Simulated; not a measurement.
**BaC: one candidate structure**

Where does BaC go from the start given, CuAu (L1_0) type (P4/mmm, No. 123)?

Program: an electronic-structure code. Level of theory: DFT PBE, scalar-relativistic, plane waves, PAW. These are calculated values, not measurements.

3 further runs of the same task are left out: 3 set aside as unsound or not needed.

## (1) Starting point

It takes space group P4/mmm (No. 123, tetragonal). Conventional cell: a = 3.305 Å, b = 3.305 Å, c = 4.333 Å, α = 90.00°, β = 90.00°, γ = 90.00°. Around Ba (site symmetry 4/mmm) lie 8 C at 3.19 Å and 4 Ba at 3.31 Å. C (site symmetry 4/mmm) is surrounded by 8 Ba at 3.19 Å.

Structure file:

```
Ba C
1.0
     3.30549    0.00000    0.00000
     0.00000    3.30549    0.00000
     0.00000    0.00000    4.33255
Ba C
1 1
Cartesian
  1.6527 1.6527 2.1663
  0.0000 0.0000 0.0000
```

This is candidate A: CuAu (L1_0) type (P4/mmm, No. 123).

## (2) Probe: one point at the start (candidate A)

input.yaml reads:

```yaml
crystal:
  lattice:
    - [3.30549094, 0.0, 0.0]
    - [0.0, 3.30549094, 0.0]
    - [0.0, 0.0, 4.3325541964]
  atoms:
    - { symbol: Ba, position: [0.5, 0.5, 0.5] }
    - { symbol: C, position: [0.0, 0.0, 0.0] }
basis:
  ecutwfc: 420
kpoints:
  mp_grid: { grid: [6, 6, 4] }
hamiltonian:
  xc: pbe
scf:
  occupations: { method: gaussian, width: 0.1 }
  lower_state_search: "off"
output:
  forces: true
  stress: true
  eigenvalues: true
```

Run with:

```
> dft run input.yaml --threads 1 --pin off --max-ram 2560MiB --backend cpu --events-out ev --progress --plain --runs-dir out
```

Log:

```text
[... 31 lines left out ...]
SCF 1 converged in 6 iterations: F = -6197.213333 eV  dr2 = 5.48e-8
SCF converged after 6 iterations
Free energy (F): -6197.213333 eV
Harris-Foulkes:  -6197.213333 eV  (|F-HF|=2.05e-8)
Internal energy: -6197.209691 eV  (E = F + TS)
E sigma→0 (E₀):  -6197.211512 eV
Entropy (-TS):   -0.003642 eV (-1.821 meV/atom)
Fermi energy:    8.758074 eV
--- Per-component energies (eV) ---
  E_band       = -29.237766
  E_kinetic    = 246.848247
  E_local      = -299.780514  (includes V_loc(G=0)·N_el)
  E_nonlocal   = 84.706833
  E_hartree    = 85.722816
  E_xc         = -213.670223
  E_vxc        = -191.932011  (∫ρ·V_xc dr)
  E_paw        = -5323.619042  (= ΣΔE_a)
  E_vpaw       = -40.526296  (= ΣTr[D̂ρ^β])
  E_aug_tail   = 0.000001  (compensation charges beyond the density's cutoff)
  E_ewald      = -777.417808
  E_smearing   = -0.003642  (= −TS)
  E_closure    = -0.000000  (closes the sum)
  Σ components = -6197.213333   (vs F -6197.213333, Δ=0.00e0)
--- Forces (eV/Å), atoms counted from 1 ---
  atom   1  Ba     0.00000000    -0.00000000     0.00000000
  atom   2  C      0.00000000     0.00000000     0.00000000
  max |Σ_I F_I| component: 8.38e-31 eV/Å
--- Stress (GPa, compression-positive) ---
        1.161731       0.000000       0.000000
        0.000000       1.161731       0.000000
        0.000000       0.000000     -14.163470
  P = ⅓ Tr σ = -3.9467 GPa (-39.467 kbar)
--- Band table (eV; the first three rows and the last of 30) ---
  k-point 0: bands = ["-19.1404", "-4.0255", "-3.0220", "-3.0220", "-0.1703", "9.0539", "9.4903", "9.5058", "10.2540", "10.2540", "13.8783"]
  k-point 1: bands = ["-19.1279", "-4.4227", "-3.0054", "-3.0054", "0.4717", "7.6416", "9.5924", "9.9798", "9.9798", "10.8362", "15.2066"]
  k-point 2: bands = ["-19.1153", "-4.7461", "-2.9886", "-2.9886", "1.0909", "6.7748", "9.7029", "9.7344", "9.7344", "12.0788", "15.0451"]
  k-point 29: bands = ["-18.3662", "-5.1485", "-5.1485", "-3.4933", "1.3253", "6.2921", "6.7439", "6.7439", "13.5621", "15.2218", "15.2218"]
```

Wall time 0.68 s (1 thread of Intel Xeon 6975P-C (Granite Rapids), shared host); peak memory 0.32 GiB.

From the probe: pressure -3.9 GPa, largest force 0.00 eV/Å, gap on this mesh none (metal). The gap decides the next run's mesh: 16×16×14 points.

## (3) The relaxation (candidate A)

Edit input.yaml of step 2 so:

```diff
@@ -11,3 +11,3 @@
 kpoints:
-  mp_grid: { grid: [6, 6, 4] }
+  mp_grid: { grid: [16, 16, 14] }
 hamiltonian:
@@ -16,3 +16,2 @@
   occupations: { method: gaussian, width: 0.1 }
-  lower_state_search: "off"
 output:
@@ -21 +20,6 @@
   eigenvalues: true
+relax:
+  adjacent_minimum: "off"
+  f_tol: 0.01
+  max_steps: 80
+  cell: { stress_tol: 0.05 }
```

Run with:

```
> dft run input.yaml --threads 1 --pin off --max-ram 2560MiB --backend cpu --events-out ev --progress --plain --runs-dir out
```

Log:

```text
Warning: RAYON_NUM_THREADS=1 ignored (pool sized by the plan → 1); use --threads N
Engine: dft, x86_64-unknown-linux-gnu
Pseudopotentials: kind: paw
Pseudopotential: Ba, paw, valence charge 10, recommended cutoff 420 eV (normal), Ba.paw
Pseudopotential: C, paw, valence charge 4, recommended cutoff 420 eV (normal), C.paw
Functional definition: PBE
  parameter kappa = 0.804
  parameter beta = 0.06672455060314922
  exchange = pbe_x(kappa = kappa, mu = beta*pi^2/3)
  correlation = pbe_c(beta = beta)
Crystal: 2 atoms, lattice volume = 47.339 Å³
Basis set: ecut = 420 eV, 927 PW (Γ), exchange–correlation on 48×48×60 points (8 copies of the dense FFT grid, shifted against one another)
Bands: 11, of which v1, the nominal top of the filled ones, is band 7 counted from 1 (6 counted from 0)
Symmetry: 16 space group operations
Space group: P4/mmm (ITA 123), of the structure as read, at distance tolerance 3.6e-5 Å
k-points: 360 of 3584
Non-local potential: Ba, projectors of the file, l = 0: 3, l = 1: 2, l = 2: 2, l = 3: 2
Non-local potential: C, projectors of the file, l = 0: 2, l = 1: 2, l = 2: 1
PAW form: soft (Blöchl's): semilocal exchange-correlation on the pseudo side does not see the compensation charge
PAW one-centre angular grid: Ba, 194 points (default); XC on 64 Gauss nodes
PAW one-centre angular grid: C, 110 points (default); XC on 64 Gauss nodes
Initial density: superposition of atomic densities (neutral atoms: chi_scale 0, normalization atom), corrected by the library's trained network
Initial wavefunctions: pseudopotential atomic-orbital guess
Functional: x = pbe(κ = 0.804, μ = 0.2195149727645171), c = pbe(β = 0.06672455060314922)
SCF iter   1: F=—  HF=-6197.196620 eV  |F-HF|=—  |Δ(HF+E_count)|=         —  Δρ=4.11e-3  dr2=1.44e-2  ethr=1.77e-3  ⟨swp⟩=9.1  Hψ=34788  notcnv=0
preconditioner: auto → none  [metal: Δε(μ)=0.002 eV  Ē_g=11.259 eV  σ=0.100 eV  W_gap=0.01  n_scr=6 (ndim 8)  ℏωp=18.7 eV  f_vac=0.000  D(μ)=1.55/eV (n_scr^D=14)  sad-step TF]
SCF iter   2: F=—  HF=-6197.194102 eV  |F-HF|=—  |Δ(HF+E_count)|=   2.52e-3  Δρ=2.05e-3  dr2=3.27e-3  ethr=1.03e-4  ⟨swp⟩=1.0  Hψ=6899  notcnv=0
SCF iter   3: F=—  HF=-6197.193380 eV  |F-HF|=—  |Δ(HF+E_count)|=   7.21e-4  Δρ=3.92e-4  dr2=1.17e-4  ethr=2.34e-5  ⟨swp⟩=2.3  Hψ=5629  notcnv=0
SCF iter   4: F=—  HF=-6197.193366 eV  |F-HF|=—  |Δ(HF+E_count)|=   1.45e-5  Δρ=1.38e-4  dr2=8.21e-6  ethr=8.39e-7  ⟨swp⟩=2.2  Hψ=5223  notcnv=0
SCF iter   5: F=—  HF=-6197.193352 eV  |F-HF|=—  |Δ(HF+E_count)|=   1.37e-5  Δρ=2.52e-5  dr2=4.78e-7  ethr=5.86e-8  ⟨swp⟩=2.5  Hψ=5919  notcnv=0
SCF iter   6: F=-6197.193352 eV  HF=-6197.193352 eV  |F-HF|=6.81e-9  |Δ(HF+E_count)|=   2.22e-8  Δρ=6.56e-6  dr2=2.01e-8  ethr=7.14e-10  ⟨swp⟩=6.3  Hψ=22057  notcnv=0
SCF 1 converged in 6 iterations: F = -6197.193352 eV  dr2 = 2.01e-8
relax step   1: F+E_penalty+E_count = -6197.19335199 eV  Δ(F+E_penalty+E_count) = +0.000e0 eV  max|allowed force component| = 3.981e-30 eV/Å  Δτ_max = 0.0000 Å  P = -3.816 GPa  Ω = 47.339 Å³  (6 SCF iters, dr2 threshold 1.00e-7 eV, accepted)
Crystal: 2 atoms, lattice volume = 45.596 Å³
Basis set: ecut = 420 eV, 901 PW (Γ), exchange–correlation on 48×48×60 points (8 copies of the dense FFT grid, shifted against one another)
Initial density: handed on by an earlier stage of this run
Initial wavefunctions: those handed on with the density
iter 1 solved again at ethr=3.29e-5 eV; its pass at ethr=3.10e-3 eV (dr2=4.61e-3 eV) is discarded
SCF iter   1: F=—  HF=-6197.380305 eV  |F-HF|=—  |Δ(HF+E_count)|=         —  Δρ=3.07e-3  dr2=4.85e-3  ethr=3.29e-5  ⟨swp⟩=2.1  Hψ=41237  notcnv=0
preconditioner: auto → none  [metal: Δε(μ)=0.003 eV  Ē_g=11.374 eV  σ=0.100 eV  W_gap=0.02  n_scr=6 (ndim 8)  ℏωp=19.0 eV  f_vac=0.000  D(μ)=1.91/eV (n_scr^D=18)]
SCF iter   2: F=—  HF=-6197.379596 eV  |F-HF|=—  |Δ(HF+E_count)|=   7.09e-4  Δρ=1.51e-3  dr2=1.08e-3  ethr=3.29e-5  ⟨swp⟩=2.2  Hψ=5510  notcnv=0
SCF iter   3: F=—  HF=-6197.379492 eV  |F-HF|=—  |Δ(HF+E_count)|=   1.04e-4  Δρ=6.55e-4  dr2=1.52e-4  ethr=7.72e-6  ⟨swp⟩=2.0  Hψ=5037  notcnv=0
SCF iter   4: F=—  HF=-6197.379515 eV  |F-HF|=—  |Δ(HF+E_count)|=   2.33e-5  Δρ=3.10e-4  dr2=2.42e-5  ethr=1.09e-6  ⟨swp⟩=2.3  Hψ=5526  notcnv=0
SCF iter   5: F=—  HF=-6197.379536 eV  |F-HF|=—  |Δ(HF+E_count)|=   2.07e-5  Δρ=5.42e-5  dr2=7.49e-7  ethr=1.73e-7  ⟨swp⟩=2.3  Hψ=5763  notcnv=0
SCF iter   6: F=-6197.379537 eV  HF=-6197.379537 eV  |F-HF|=1.18e-8  |Δ(HF+E_count)|=   8.09e-7  Δρ=5.98e-6  dr2=1.25e-8  ethr=1.43e-9  ⟨swp⟩=7.8  Hψ=26717  notcnv=0
SCF 2 converged in 6 iterations: F = -6197.379537 eV  dr2 = 1.25e-8
relax step   2: F+E_penalty+E_count = -6197.37953689 eV  Δ(F+E_penalty+E_count) = -1.862e-1 eV  max|allowed force component| = 2.391e-30 eV/Å  Δτ_max = 0.0000 Å  P = -2.220 GPa  Ω = 45.596 Å³  energy of the carried Pulay correction = +1.355e-3 eV  (6 SCF iters, dr2 threshold 2.00e-7 eV, accepted)
Crystal: 2 atoms, lattice volume = 44.068 Å³
Basis set: ecut = 420 eV, 845 PW (Γ), exchange–correlation on 48×48×60 points (8 copies of the dense FFT grid, shifted against one another)
iter 1 solved again at ethr=7.28e-5 eV; its pass at ethr=3.10e-3 eV (dr2=1.02e-2 eV) is discarded
SCF iter   1: F=—  HF=-6197.494500 eV  |F-HF|=—  |Δ(HF+E_count)|=         —  Δρ=5.16e-3  dr2=1.06e-2  ethr=7.28e-5  ⟨swp⟩=2.1  Hψ=43635  notcnv=0
preconditioner: auto → none  [metal: Δε(μ)=0.001 eV  Ē_g=11.474 eV  σ=0.100 eV  W_gap=0.01  n_scr=6 (ndim 8)  ℏωp=19.4 eV  f_vac=0.000  D(μ)=2.18/eV (n_scr^D=18)]
SCF iter   2: F=—  HF=-6197.491962 eV  |F-HF|=—  |Δ(HF+E_count)|=   2.54e-3  Δρ=1.70e-3  dr2=1.04e-3  ethr=7.28e-5  ⟨swp⟩=2.6  Hψ=6366  notcnv=0
SCF iter   3: F=—  HF=-6197.491951 eV  |F-HF|=—  |Δ(HF+E_count)|=   1.08e-5  Δρ=7.86e-4  dr2=2.99e-4  ethr=7.40e-6  ⟨swp⟩=2.1  Hψ=5538  notcnv=0
SCF iter   4: F=—  HF=-6197.491923 eV  |F-HF|=—  |Δ(HF+E_count)|=   2.75e-5  Δρ=3.03e-4  dr2=1.93e-5  ethr=2.14e-6  ⟨swp⟩=2.1  Hψ=5439  notcnv=0
SCF iter   5: F=—  HF=-6197.491931 eV  |F-HF|=—  |Δ(HF+E_count)|=   7.38e-6  Δρ=1.58e-5  dr2=9.52e-8  ethr=1.43e-9  ⟨swp⟩=8.3  Hψ=33656  notcnv=0
SCF iter   6: F=-6197.491931 eV  HF=-6197.491931 eV  |F-HF|=9.58e-9  |Δ(HF+E_count)|=   5.80e-8  Δρ=5.38e-6  dr2=7.84e-9  ethr=6.80e-10  ⟨swp⟩=3.7  Hψ=17253  notcnv=0
SCF 3 converged in 6 iterations: F = -6197.491931 eV  dr2 = 7.84e-9
relax step   3: F+E_penalty+E_count = -6197.49193064 eV  Δ(F+E_penalty+E_count) = -1.124e-1 eV  max|allowed force component| = 0.000e0 eV/Å  Δτ_max = 0.0000 Å  P = -0.424 GPa  Ω = 44.068 Å³  energy of the carried Pulay correction = +2.615e-3 eV  (6 SCF iters, dr2 threshold 2.00e-7 eV, accepted)
[... from here on, the SCF cycles and remarks between the steps are left out ...]
relax step   4: F+E_penalty+E_count = -6197.53758082 eV  Δ(F+E_penalty+E_count) = -4.565e-2 eV  max|allowed force component| = 1.652e-30 eV/Å  Δτ_max = 0.0000 Å  P = +0.421 GPa  Ω = 43.654 Å³  energy of the carried Pulay correction = +3.184e-3 eV  (6 SCF iters, dr2 threshold 2.00e-7 eV, accepted)
relax step   5: F+E_penalty+E_count = -6197.54418307 eV  Δ(F+E_penalty+E_count) = -6.602e-3 eV  max|allowed force component| = 7.396e-32 eV/Å  Δτ_max = 0.0000 Å  P = -0.041 GPa  Ω = 44.173 Å³  energy of the carried Pulay correction = +2.979e-3 eV  (5 SCF iters, dr2 threshold 2.00e-7 eV, accepted)
relax step   6: F+E_penalty+E_count = -6197.54518996 eV  Δ(F+E_penalty+E_count) = -1.007e-3 eV  max|allowed force component| = 7.396e-32 eV/Å  Δτ_max = 0.0000 Å  P = +0.001 GPa  Ω = 44.174 Å³  energy of the carried Pulay correction = +3.042e-3 eV  (6 SCF iters, dr2 threshold 2.00e-7 eV, accepted)
relax step   7: F+E_penalty+E_count = -6197.54527565 eV  Δ(F+E_penalty+E_count) = -8.569e-5 eV  max|allowed force component| = 9.121e-31 eV/Å  Δτ_max = 0.0000 Å  P = +0.005 GPa  Ω = 44.180 Å³  energy of the carried Pulay correction = +3.058e-3 eV  (5 SCF iters, dr2 threshold 2.08e-8 eV, accepted)
relax step   8: F+E_penalty+E_count = -6197.54767381 eV  Δ(F+E_penalty+E_count) = -2.398e-3 eV  max|allowed force component| = 2.465e-32 eV/Å  Δτ_max = 0.0000 Å  P = +0.073 GPa  Ω = 44.180 Å³  stress off target by 1.68e-1 GPa  SCF on the basis re-selected at this cell (its energy is not comparable with the rows above)  (6 SCF iters)
relax step   9: F+E_penalty+E_count = -6197.54806787 eV  Δ(F+E_penalty+E_count) = -3.941e-4 eV  max|allowed force component| = 1.676e-29 eV/Å  Δτ_max = 0.0000 Å  P = +0.001 GPa  Ω = 44.282 Å³  energy of the carried Pulay correction = -7.017e-5 eV  (5 SCF iters, dr2 threshold 7.07e-8 eV, accepted)
relax step  10: F+E_penalty+E_count = -6197.54814129 eV  Δ(F+E_penalty+E_count) = -7.342e-5 eV  max|allowed force component| = 8.628e-31 eV/Å  Δτ_max = 0.0000 Å  P = +0.007 GPa  Ω = 44.290 Å³  energy of the carried Pulay correction = -7.456e-5 eV  (5 SCF iters, dr2 threshold 9.88e-9 eV, accepted)
relax step  11: F+E_penalty+E_count = -6197.54814330 eV  Δ(F+E_penalty+E_count) = -2.014e-6 eV  max|allowed force component| = 8.135e-31 eV/Å  Δτ_max = 0.0000 Å  P = -0.009 GPa  Ω = 44.311 Å³  energy of the carried Pulay correction = -8.843e-5 eV  (7 SCF iters, accepted)
Basis set: ecut = 420 eV, 863 PW (Γ), exchange–correlation on 48×48×48 points (8 copies of the dense FFT grid, shifted against one another)
iter 1 solved again at ethr=1.09e-6 eV; its pass at ethr=3.10e-3 eV (dr2=1.53e-4 eV) is discarded
SCF iter   1: F=—  HF=-6197.548291 eV  |F-HF|=—  |Δ(HF+E_count)|=         —  Δρ=3.70e-5  dr2=7.37e-8  ethr=1.09e-6  ⟨swp⟩=2.0  Hψ=40829  notcnv=0
eigensolver tolerance schedule: the retry pair's looser diagonalisation over-reported the residual by 2074.07 of it (diagonalisation noise at 2.72 of the residual, at the tolerance the schedule requests for it); recorded, not acted on — ethr = c·dr2/N_el stays at c = 1.0e-1
preconditioner: auto → none  [metal: Δε(μ)=0.004 eV  Ē_g=11.488 eV  σ=0.100 eV  W_gap=0.02  n_scr=6 (ndim 8)  ℏωp=19.3 eV  f_vac=0.000  D(μ)=2.19/eV (n_scr^D=18)]
SCF iter   2: F=—  HF=-6197.548309 eV  |F-HF|=—  |Δ(HF+E_count)|=   1.80e-5  Δρ=1.92e-5  dr2=2.79e-8  ethr=5.27e-10  ⟨swp⟩=3.0  Hψ=7980  notcnv=0
SCF iter   3: F=—  HF=-6197.548310 eV  |F-HF|=—  |Δ(HF+E_count)|=   1.90e-7  Δρ=9.04e-6  dr2=1.00e-8  ethr=1.99e-10  ⟨swp⟩=2.0  Hψ=5127  notcnv=0
SCF iter   4: F=—  HF=-6197.548310 eV  |F-HF|=—  |Δ(HF+E_count)|=   4.55e-8  Δρ=8.55e-7  dr2=2.00e-10  ethr=7.17e-11  ⟨swp⟩=2.0  Hψ=5098  notcnv=0
SCF iter   5: F=-6197.548310 eV  HF=-6197.548310 eV  |F-HF|=4.55e-12  |Δ(HF+E_count)|=  2.12e-10  Δρ=1.89e-7  dr2=4.98e-12  ethr=1.00e-12  ⟨swp⟩=4.7  Hψ=20253  notcnv=0
SCF 12 converged in 5 iterations: F = -6197.548310 eV  dr2 = 4.98e-12
relax step  12: F+E_penalty+E_count = -6197.54830960 eV  Δ(F+E_penalty+E_count) = -1.663e-4 eV  max|allowed force component| = 7.889e-31 eV/Å  Δτ_max = 0.0000 Å  P = -0.004 GPa  Ω = 44.311 Å³  stress off target by 3.10e-2 GPa  SCF on the basis re-selected at this cell (its energy is not comparable with the rows above)  (5 SCF iters)
basis re-selected at this cell: Δ(F+E_penalty+E_count) = -1.663e-4 eV, ΔP = +0.006 GPa vs the last step (what re-selecting the basis moved, of the pressure what is left beyond the Pulay correction that the steps carried, after the strain that the cell walked since its last selection, with what the two solves' SCF thresholds leave and, on support functions, any second-order correction that the steps lacked; it is no measure of the basis error at this ecutwfc). The dense FFT grid was sized anew with the basis: this SCF ran on 24×24×24 points, the steps before it on 24×24×25, so part of this shift can come from that change (see relax.cell in the input reference). This SCF's stress stands 3.10e-2 GPa from its target on what of the cell is left free (relax.cell.stress_tol is 5.00e-2 GPa) and its largest allowed force component is 7.89e-31 eV/Å (relax.f_tol is 1.00e-2 eV/Å): within both
SCF converged after 5 iterations
Free energy (F): -6197.548310 eV
Harris-Foulkes:  -6197.548310 eV  (|F-HF|=4.55e-12)
Internal energy: -6197.537368 eV  (E = F + TS)
E sigma→0 (E₀):  -6197.542839 eV
Entropy (-TS):   -0.010942 eV (-5.471 meV/atom)
Fermi energy:    9.484013 eV
--- Per-component energies (eV) ---
  E_band       = -15.812446
  E_kinetic    = 249.487511
  E_local      = -270.545512  (includes V_loc(G=0)·N_el)
  E_nonlocal   = 84.959184
  E_hartree    = 77.022592
  E_xc         = -214.479723
  E_vxc        = -193.016159  (∫ρ·V_xc dr)
  E_paw        = -5323.804657  (= ΣΔE_a)
  E_vpaw       = -40.742659  (= ΣTr[D̂ρ^β])
  E_aug_tail   = 0.000002  (compensation charges beyond the density's cutoff)
  E_ewald      = -800.176764
  E_smearing   = -0.010942  (= −TS)
  E_closure    = 0.000000  (closes the sum)
  Σ components = -6197.548310   (vs F -6197.548310, Δ=0.00e0)
--- Forces (eV/Å), atoms counted from 1 ---
  atom   1  Ba     0.00000000    -0.00000000     0.00000000
  atom   2  C      0.00000000     0.00000000     0.00000000
  max |Σ_I F_I| component: 1.58e-30 eV/Å
--- Stress (GPa, compression-positive) ---
        0.009961       0.000000       0.000000
        0.000000       0.009961       0.000000
        0.000000       0.000000      -0.030957
  P = ⅓ Tr σ = -0.0037 GPa (-0.037 kbar)
--- Band table (eV; the first three rows and the last of 360) ---
  k-point 0: bands = ["-17.8258", "-2.2668", "-2.2255", "-2.2255", "0.4938", "10.4028", "10.4408", "10.4408", "10.5665", "10.5701", "14.9592"]
  k-point 1: bands = ["-17.8162", "-2.4165", "-2.2150", "-2.2150", "0.6076", "10.0200", "10.3961", "10.3961", "10.6067", "10.9565", "15.1532"]
  k-point 2: bands = ["-17.7889", "-2.7855", "-2.1854", "-2.1854", "0.8827", "9.4556", "10.2701", "10.2701", "10.7136", "11.6065", "15.6499"]
  k-point 359: bands = ["-17.2271", "-3.3874", "-3.3874", "-3.3256", "1.7213", "6.9326", "6.9340", "6.9340", "17.1240", "17.1935", "17.1935"]
--- Relaxed structure (10 steps of the walk, 10 accepted, 2 SCFs on fresh bases) ---
  F+E_penalty+E_count = -6197.54830960 eV   max|allowed force component| = 7.889e-31 eV/Å   (the final SCF, on the basis selected at the relaxed cell)
  cell:  # Å, volume = 44.3109 Å³
    - [3.529699772440611, -1.7598317198994303e-34, 0.0]
    - [-1.319873789924573e-34, 3.529699772440611, 0.0]
    - [0.0, 0.0, 3.556597086392654]
  atoms:
    - { symbol: Ba, position: [0.5, 0.5, 0.5] }
    - { symbol: C, position: [-1.8549070758878108e-35, -2.560454552605874e-36, 0.0] }
```

Wall time 77 s (1 thread of Intel Xeon 6975P-C (Granite Rapids), shared host); peak memory 0.52 GiB.

Relaxation path:

```csv
step,E - E(step 1) (eV/cell),largest force component (eV/Å),pressure (GPa),volume (Å³)
1,0.0000,0.0000,-3.82,47.34
2,-0.1862,0.0000,-2.22,45.60
3,-0.2986,0.0000,-0.42,44.07
4,-0.3442,0.0000,0.42,43.65
5,-0.3508,0.0000,-0.04,44.17
6,-0.3518,0.0000,0.00,44.17
7,-0.3519,0.0000,0.01,44.18
8,-0.3543,0.0000,0.07,44.18
9,-0.3547,0.0000,0.00,44.28
10,-0.3548,0.0000,0.01,44.29
11,-0.3548,0.0000,-0.01,44.31
12,-0.3550,0.0000,0.00,44.31
```

Step 1 is the start. Steps 8, 12 each repeat the geometry before them on a plane-wave basis chosen anew, so the energy can jump there without any move.

|  | before | after | change |
| --- | --- | --- | --- |
| a (Å) | 3.305 | 3.530 | +6.8 % |
| b (Å) | 3.305 | 3.530 | +6.8 % |
| c (Å) | 4.333 | 3.557 | -17.9 % |
| volume (Å³/atom) | 23.67 | 22.16 | -6.4 % |
| shortest distance (Å) | 3.187 | 3.065 | -3.8 % |
| space group (0.01 Å) | P4/mmm | P4/mmm | same |

Forces and stress were held to the start's 16 operations: a distortion of lower symmetry was not tested.

[end of part 1 of 2]
